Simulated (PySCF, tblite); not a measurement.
# C₃H₅F₃SeSi: geometry, infrared bands and NMR shifts

What infrared bands and NMR shifts should C₃H₅F₃SeSi (`FC[C@@H]1[Se][C@H](F)[Si@H]1F`) show?

Programs: tblite 0.8.0 and PySCF 2.14.0, with density-fitted response routines of our own. Each step states its level of theory. These are calculated values for one molecule in the gas phase, unless marked as measured. Atoms count from 0, in the outputs and in this text.

### 1 The molecule as given

13 atoms, charge 0, multiplicity 1; geometry from: force field or distance geometry start.

Bonds of the start (Å): F0–C1 1.39, C1–C2 1.48, C2–Se3 1.96, Se3–C4 1.94, C4–F5 1.38, C4–Si6 1.87, Si6–F7 1.68, Si6–C2 1.85, C1–H8 1.09, C1–H9 1.11, C2–H10 1.11, C4–H11 1.13, Si6–H12 1.47.

### 2 Geometry optimisation with GFN2-xTB

Job settings and geometry (Å):

```
{"job": {"kind": "relax", "xc": "GFN2-xTB", "basis": "xTB"}, "charge": 0, "multiplicity": 1}
F      2.583200    -0.799400     0.525500
C      1.876300     0.304000     0.050000
C      0.608600    -0.159800    -0.566800
Se    -0.546400     1.232300    -1.309000
C     -1.992000     0.271500    -0.433100
F     -2.919700     1.083900     0.184700
Si    -0.705500    -0.477400     0.696800
F     -0.973500    -2.079600     1.123600
H      1.670900     1.056300     0.814000
H      2.551000     0.787000    -0.686000
H      0.781400    -1.016900    -1.252300
H     -2.480300    -0.512500    -1.083300
H     -0.458400     0.311300     1.918200
```

Started as:

```sh
$ OMP_NUM_THREADS=1 python probes_run.py task.json out
```

The driver reads the jobs from task.json and runs them one after another.

Standard output:

```text
step      E/eV     max force
  0    -764.10111    3.410
  1    -764.34339    1.036
  2    -764.41719    0.644
  3    -764.46147    0.662
  4    -764.48922    0.398
  5    -764.50153    0.344
  6    -764.51395    0.235
  7    -764.52004    0.273
  8    -764.52588    0.276
  9    -764.53273    0.228
 10    -764.54055    0.265
 11    -764.54706    0.195
 12    -764.55192    0.195
 13    -764.55619    0.174
 14    -764.56112    0.252
 15    -764.56600    0.256
 16    -764.56928    0.149
 17    -764.57132    0.122
 18    -764.57330    0.161
 19    -764.57575    0.177
 20    -764.57851    0.150
 21    -764.58125    0.155
 22    -764.58394    0.159
 23    -764.58667    0.175
 24    -764.58921    0.178
 25    -764.59108    0.107
 26    -764.59229    0.078
 27    -764.59327    0.108
 28    -764.59429    0.122
 29    -764.59520    0.087
 30    -764.59589    0.061
 31    -764.59647    0.061
 32    -764.59718    0.095
 33    -764.59816    0.107
 34    -764.59950    0.098
 35    -764.60129    0.125
 36    -764.60356    0.126
 37    -764.60609    0.167
 38    -764.60871    0.154
 39    -764.61122    0.137
 40    -764.61340    0.146
 41    -764.61581    0.158
 42    -764.61926    0.216
 43    -764.62356    0.197
 44    -764.62745    0.186
 45    -764.62919    0.237
 46    -764.63223    0.170
 47    -764.63473    0.139
 48    -764.64104    0.152
 49    -764.64449    0.123
 50    -764.64924    0.153
 51    -764.65231    0.138
 52    -764.65357    0.124
 53    -764.65500    0.116
 54    -764.65582    0.099
 55    -764.65619    0.163
 56    -764.65728    0.065
 57    -764.65776    0.048
 58    -764.65834    0.051
 59    -764.65870    0.050
 60    -764.65911    0.053
 61    -764.65946    0.046
 62    -764.65980    0.042
 63    -764.66010    0.037
 64    -764.66037    0.034
 65    -764.66062    0.036
 66    -764.66084    0.039
 67    -764.66102    0.032
 68    -764.66116    0.032
 69    -764.66126    0.027
 70    -764.66135    0.026
 71    -764.66143    0.025
 72    -764.66150    0.029
 73    -764.66159    0.029
 74    -764.66171    0.039
 75    -764.66188    0.049
 76    -764.66213    0.048
 77    -764.66245    0.052
 78    -764.66279    0.052
 79    -764.66311    0.053
 80    -764.66339    0.053
 81    -764.66363    0.039
 82    -764.66380    0.027
 83    -764.66395    0.036
 84    -764.66411    0.045
 85    -764.66429    0.038
 86    -764.66445    0.025
 87    -764.66453    0.021
 88    -764.66458    0.016
 89    -764.66462    0.016
 90    -764.66467    0.017
 91    -764.66474    0.019
 92    -764.66482    0.025
 93    -764.66489    0.024
 94    -764.66495    0.021
 95    -764.66499    0.014
 96    -764.66502    0.014
 97    -764.66505    0.014
 98    -764.66507    0.012
 99    -764.66508    0.009
```

The steps of the relaxation: (not every step is listed)

| step | energy from step 0 (eV) | largest force (eV/Å) |
| --- | --- | --- |
| 0 | 0.0000 | 3.4102 |
| 1 | -0.2423 | 1.0359 |
| 2 | -0.3161 | 0.6445 |
| 3 | -0.3604 | 0.6622 |
| 4 | -0.3881 | 0.3983 |
| 5 | -0.4004 | 0.3441 |
| 6 | -0.4128 | 0.2347 |
| 7 | -0.4189 | 0.2731 |
| 8 | -0.4248 | 0.2755 |
| 16 | -0.4682 | 0.1495 |
| 24 | -0.4881 | 0.1776 |
| 32 | -0.4961 | 0.0954 |
| 40 | -0.5123 | 0.1462 |
| 48 | -0.5399 | 0.1523 |
| 56 | -0.5562 | 0.0655 |
| 64 | -0.5593 | 0.0341 |
| 72 | -0.5604 | 0.0291 |
| 80 | -0.5623 | 0.0532 |
| 88 | -0.5635 | 0.0163 |
| 94 | -0.5638 | 0.0208 |
| 95 | -0.5639 | 0.0145 |
| 96 | -0.5639 | 0.0137 |
| 97 | -0.5639 | 0.0140 |
| 98 | -0.5640 | 0.0118 |
| 99 | -0.5640 | 0.0088 |

Close pairs (by a distance rule), those that changed most:

| bond | before (Å) | after (Å) | change (Å) |
| --- | --- | --- | --- |
| Si6–F7 | 1.680 | 1.608 | -0.072 |
| C2–Si6 | 1.851 | 1.917 | +0.066 |
| C4–Si6 | 1.869 | 1.930 | +0.061 |
| Se3–C4 | 1.944 | 1.999 | +0.055 |
| C2–Se3 | 1.955 | 2.004 | +0.048 |
| C4–H11 | 1.130 | 1.092 | -0.037 |
| C1–C2 | 1.484 | 1.516 | +0.032 |
| Si6–H12 | 1.475 | 1.445 | -0.029 |

The final coordinates are the input of the step that follows.

### 3 Infrared spectrum with GFN2-xTB

Job settings and geometry (Å):

```
{"job": {"kind": "ir", "xc": "GFN2-xTB", "basis": "xTB"}, "charge": 0, "multiplicity": 1}
F      2.413196    -0.069652     1.042283
C      1.771952     0.528895    -0.018797
C      0.677929    -0.388497    -0.528032
Se    -0.547671     0.574976    -1.786698
C     -1.870207     0.382747    -0.299463
F     -2.127385     1.591030     0.293939
Si    -0.717596    -0.775612     0.727929
F     -1.230194    -2.286340     0.530028
H      1.362791     1.473445     0.354659
H      2.531781     0.730059    -0.780993
H      1.115323    -1.257251    -1.023241
H     -2.825909     0.003345    -0.668516
H     -0.558399    -0.506658     2.139173
```

Standard output:

```text
mode    cm-1     km/mol
  1      31.8      0.34
  2      69.8      6.95
  3     123.5      6.66
  4     132.3     10.36
  5     168.2     11.91
  6     236.2      6.68
  7     248.9      5.76
  8     294.3     35.25
  9     306.4      1.29
 10     363.4     11.16
 11     513.3     37.75
 12     585.0     33.72
 13     594.1     88.87
 14     658.9     38.68
 15     674.6     53.20
 16     682.7     30.10
 17     833.7    226.53
 18     959.1     11.57
 19     975.2    112.35
 20    1002.1     49.95
 21    1041.4     40.68
 22    1046.2     38.53
 23    1085.0     40.96
 24    1180.5      6.67
 25    1240.6     25.39
 26    1255.1      3.35
 27    1317.5      8.56
 28    1454.9      1.13
 29    2422.9    226.50
 30    2935.5     14.33
 31    2940.4     12.50
 32    2949.1     20.26
 33    2957.7     17.69
```

The strongest bands and the atoms that carry them (share of the mass-weighted mode):

| cm⁻¹ | km/mol | atoms |
| --- | --- | --- |
| 594 | 88.9 | H12 84 % |
| 675 | 53.2 | C2 43 %, Si6 28 % |
| 834 | 226.5 | F7 53 %, Si6 42 % |
| 975 | 112.3 | H11 51 %, C4 30 %, F5 17 % |
| 1002 | 50.0 | C1 35 %, F0 27 %, H10 26 % |
| 1041 | 40.7 | H10 42 %, C1 23 %, C2 15 %, F0 11 % |
| 1085 | 41.0 | C2 43 %, C1 32 %, H10 16 % |
| 2423 | 226.5 | H12 97 % |

### 4 NMR shieldings: PBE0/pcSseg-1

Settings changed since step 3:

```diff
@@ -1,2 +1,2 @@
-{"job": {"kind": "ir", "xc": "GFN2-xTB", "basis": "xTB"}, "charge": 0, "multiplicity": 1}
+{"job": {"kind": "nmr", "xc": "PBE0", "basis": "pcSseg-1"}, "charge": 0, "multiplicity": 1}
 F      2.413196    -0.069652     1.042283
```

Level: GIAO PBE0/pcSseg-1 NMR shielding, non-relativistic, gas phase.

Standard output:

```text
coarse grid: 57544 points
cycle   1  E = -3106.6972678957  dE = -1.188e-01  |g| = 1.022e+00  |ddm| = 3.482e+00
cycle   2  E = -3106.5754593784  dE =  1.218e-01  |g| = 1.280e+00  |ddm| = 1.327e+00
cycle   3  E = -3106.8007054502  dE = -2.252e-01  |g| = 2.027e-01  |ddm| = 9.436e-01
cycle   4  E = -3106.8064796158  dE = -5.774e-03  |g| = 4.753e-02  |ddm| = 1.457e-01
cycle   5  E = -3106.8067381549  dE = -2.585e-04  |g| = 1.619e-02  |ddm| = 4.185e-02
cycle   6  E = -3106.8068023408  dE = -6.419e-05  |g| = 2.958e-03  |ddm| = 1.896e-02
cycle   7  E = -3106.8068048944  dE = -2.554e-06  |g| = 8.782e-04  |ddm| = 4.587e-03
final grid: 120296 points
cycle   8  E = -3106.8066798007  dE =  4.546e-08  |g| = 1.109e-03  |ddm| = 2.094e-03
cycle   9  E = -3106.8066795663  dE =  2.344e-07  |g| = 1.580e-03  |ddm| = 2.350e-03
cycle  10  E = -3106.8066800302  dE = -4.639e-07  |g| = 1.302e-04  |ddm| = 1.368e-03
cycle  11  E = -3106.8066800341  dE = -3.911e-09  |g| = 1.768e-05  |ddm| = 1.223e-04
cycle  12  E = -3106.8066800342  dE = -7.185e-11  |g| = 4.925e-06  |ddm| = 1.903e-05
converged SCF energy = -3106.8066800342

GIAO shielding tensors (ppm)
atom      isotropic    diamagn.    paramagn.     s11        s22        s33       span
  0 F      390.494     471.794     -81.301    340.957    373.651    456.874    115.917
  1 C      100.272     240.306    -140.034     55.020     80.361    165.435    110.415
  2 C      143.308     254.155    -110.847    115.019    145.453    169.452     54.433
  3 Se    1343.359    2999.001   -1655.643    778.942   1295.532   1955.601   1176.659
  4 C       73.853     248.999    -175.147     23.294     79.799    118.464     95.170
  5 F      379.190     472.699     -93.509    314.827    342.253    480.491    165.664
  6 Si     325.315     875.448    -550.133    303.054    331.021    341.869     38.815
  7 F      361.878     466.475    -104.597    333.993    355.830    395.813     61.820
  8 H       26.595      28.469      -1.873     22.047     27.841     29.898      7.852
  9 H       26.504      27.719      -1.215     21.799     27.807     29.906      8.107
 10 H       28.149      30.800      -2.651     23.670     27.336     33.442      9.772
 11 H       24.803      28.674      -3.872     19.424     26.676     28.309      8.885
 12 H       25.877      27.559      -1.681     22.583     23.941     31.108      8.525
```

Run time: 59 s. Hardware: 1 thread of Arm Neoverse N1, shared host; peak memory 0.79 GiB.

Shifts follow as δ = σ(reference) − σ, with reference shieldings (ppm) from runs at the same level and on the same kind of geometry: 1H TMS 31.72, 13C TMS 186.9, 29Si TMS 349.2, 19F CFCl3 170.9, 77Se Me2Se 1758. The references are single molecules in the gas phase, so shifts against H2O, NH3, PH3, H3PO4 or CFCl3 are not on the usual liquid scales and can be off by tens of ppm.

| atoms | environment | σ (ppm) | δ (ppm) |
| --- | --- | --- | --- |
| C4 | sp3 CH bonded to F and Se and Si | 73.9 | 113.1 |
| C1 | sp3 CH2 bonded to F | 100.3 | 86.7 |
| C2 | sp3 CH bonded to Se and Si | 143.3 | 43.6 |
| H11 | hydrogen on an sp3 CH bonded to F and Se and Si | 24.80 | 6.91 |
| H12 | hydrogen on a silicon bonded to 2 C, F, in a 4-membered ring | 25.88 | 5.84 |
| H9 | hydrogen on an sp3 CH2 bonded to F | 26.50 | 5.21 |
| H8 | hydrogen on an sp3 CH2 bonded to F | 26.60 | 5.12 |
| H10 | hydrogen on an sp3 CH bonded to Se and Si | 28.15 | 3.57 |
| F7 | fluorine bonded to Si | 361.9 | -190.9 |
| F5 | fluorine on an sp3 carbon | 379.2 | -208.2 |
| F0 | fluorine on an sp3 carbon | 390.5 | -219.5 |
| Se3 | selenium bonded to 2 C, in a 4-membered ring | 1343 | 415 |
| Si6 | silicon bonded to 2 C, F, H, in a 4-membered ring | 325.3 | 23.8 |

The run also stored atomic charges by several schemes (e):

| atoms | Mulliken | IAO | Hirshfeld | ESP fit |
| --- | --- | --- | --- | --- |
| F0 | -0.34 | -0.33 | -0.12 | -0.27 |
| C1 | 0.27 | 0.04 | 0.01 | 0.27 |
| C2 | -0.66 | -0.52 | -0.14 | -0.36 |
| Se3 | -0.05 | 0.13 | 0.05 | -0.07 |
| C4 | -0.12 | -0.22 | -0.05 | -0.15 |
| F5 | -0.31 | -0.30 | -0.12 | -0.15 |
| Si6 | 1.12 | 1.23 | 0.45 | 0.61 |
| F7 | -0.41 | -0.52 | -0.19 | -0.29 |

Mayer bond orders: F0–C1 0.88, C1–C2 0.97, C2–Se3 1.01, Se3–C4 1.02, C4–F5 0.86, C4–Si6 0.78, Si6–F7 0.96, Si6–C2 0.82.

Ring of atoms C2, Se3, C4, Si6: NICS(0) -3.8, NICS(1) -1.4, NICS(1)zz 5.4 ppm (means of both faces; NICS(1) differs between them: -2.6 and -0.2).

Orbitals, density, ELF and potential are computed afterwards from the orbital file.

Frontier orbitals at PBE0/pcSseg-1, with the share of their density that lies nearest to each atom:

| orbital | energy (eV) | lies on |
| --- | --- | --- |
| HOMO | -7.10 | Se3 80 % |
| LUMO | -1.12 | Se3 42 %; C2, C4 about 12 % each; Si6 10 % |

ELF in a plane through or near 3 of the atoms.

Values, 10 rows by 14 columns:
```
0.00 0.00 0.00 0.00 0.00 0.00 0.00 0.00 0.00 0.00 0.00 0.00 0.00 0.00
0.00 0.00 0.00 0.00 0.00 0.00 0.07 0.23 0.07 0.00 0.00 0.00 0.00 0.00
0.00 0.00 0.00 0.00 0.00 0.01 0.68 0.83 0.40 0.02 0.00 0.00 0.00 0.00
0.00 0.00 0.06 0.70 0.24 0.05 0.28 0.78 0.28 0.19 0.06 0.01 0.00 0.00
0.00 0.00 0.17 0.84 0.72 0.43 0.19 0.11 0.60 0.83 0.81 0.78 0.04 0.00
0.00 0.00 0.01 0.20 0.63 0.54 0.58 0.62 0.54 0.95 0.45 0.31 0.00 0.00
0.00 0.00 0.13 0.71 0.85 0.21 0.40 0.10 0.65 0.18 0.02 0.00 0.00 0.00
0.00 0.00 0.00 0.09 0.23 0.03 0.06 0.18 0.25 0.28 0.04 0.00 0.00 0.00
0.00 0.00 0.00 0.00 0.00 0.00 0.00 0.00 0.03 0.07 0.00 0.00 0.00 0.00
0.00 0.00 0.00 0.00 0.00 0.00 0.00 0.00 0.00 0.00 0.00 0.00 0.00 0.00
```
The map spans 10.8 Å across and 9.3 Å up, centred on the molecule. Atoms in the plane (x, y in Å): C1 (-1.8, 0.3), C4 (1.8, 0.6), Si6 (0.8, -1.0).

log10 of the density (e/Å³) in the same plane.

Ten even steps from ' ' (-4.0) to '@' (2.3):
```
                                                        
                          ........                      
                      ..::::::::::::..                  
                  ....::----------::::....              
            ......::::----========----::::....          
        ..::::----------====++++========----::..        
      ..::----============++++++++++++++==----::..      
      ..--====++++++++======++++++******++====--::      
      ..--==++********++++++==++++**%%****++==--::..    
      ..--==++++**@@##**++++++++********++++==--::      
      ..--==++**********++++++++******++++==--::..      
      ..--==++**##**++++++++**####++++++==--::::..      
      ..--==++****++++====++++%%%%++++==--::....        
        ::====++++====--====++++++++++==--::..          
        ..::--====----::--====++++++++==--::..          
            ............::------======--::..            
                      ....::::::------::..              
                          ......::::::..                
                                                        
                                                        
```
The map spans 10.8 Å across and 9.3 Å up, centred on the molecule. Atoms in the plane (x, y in Å): C1 (-1.8, 0.3), C4 (1.8, 0.6), Si6 (0.8, -1.0).

On the surface of density 0.002 e/bohr³ the electrostatic potential runs from -0.82 V near F0 to 1.80 V near H12.

### 5 Summary of results

| quantity | value |
| --- | --- |
| strongest single infrared mode (GFN2-xTB) | 834 cm⁻¹, 227 km/mol |
| zero-point energy (GFN2-xTB) | 47.6 kcal/mol |
| 13C shifts against TMS (PBE0/pcSseg-1) | 113.1, 86.7, 43.6 ppm |
| 1H shifts against TMS (PBE0/pcSseg-1) | 6.91, 5.84, 5.21, 5.12, 3.57 ppm |
| 19F shifts against CFCl3 (PBE0/pcSseg-1) | -190.9, -208.2, -219.5 ppm |
| 77Se shifts against Me2Se (PBE0/pcSseg-1) | 415 ppm |
| 29Si shifts against TMS (PBE0/pcSseg-1) | 23.8 ppm |
| surface potential, least and greatest | -0.82 V and 1.80 V |

Over 99 steps the energy fell by 0.564 eV; of the close pairs, Si6–F7 changed most, 1.680 to 1.608 Å. No mode is imaginary among the 33: a minimum at this level. The strongest single mode, at 834 cm⁻¹, moves mainly F7 and Si6. Unscaled tight-binding wavenumbers are off by several per cent, some by more. Its intensities can rank the bands wrongly. H11 (hydrogen on an sp3 CH bonded to F and Se and Si) lies farthest downfield among hydrogen, at 6.91 ppm; its carbon carries F, which withdraws density. At PBE0/pcSseg-1: Shielding is most anisotropic at Se3 (span 1177 ppm, paramagnetic term -1656 ppm). At PBE0/pcSseg-1, counted by nearest atom on the grid, the HOMO lies on Se3 80 %, the LUMO on Se3 42 %; C2, C4 about 12 % each. Spin-orbit coupling is left out, which matters for shieldings and couplings at and beside the heavy atoms.
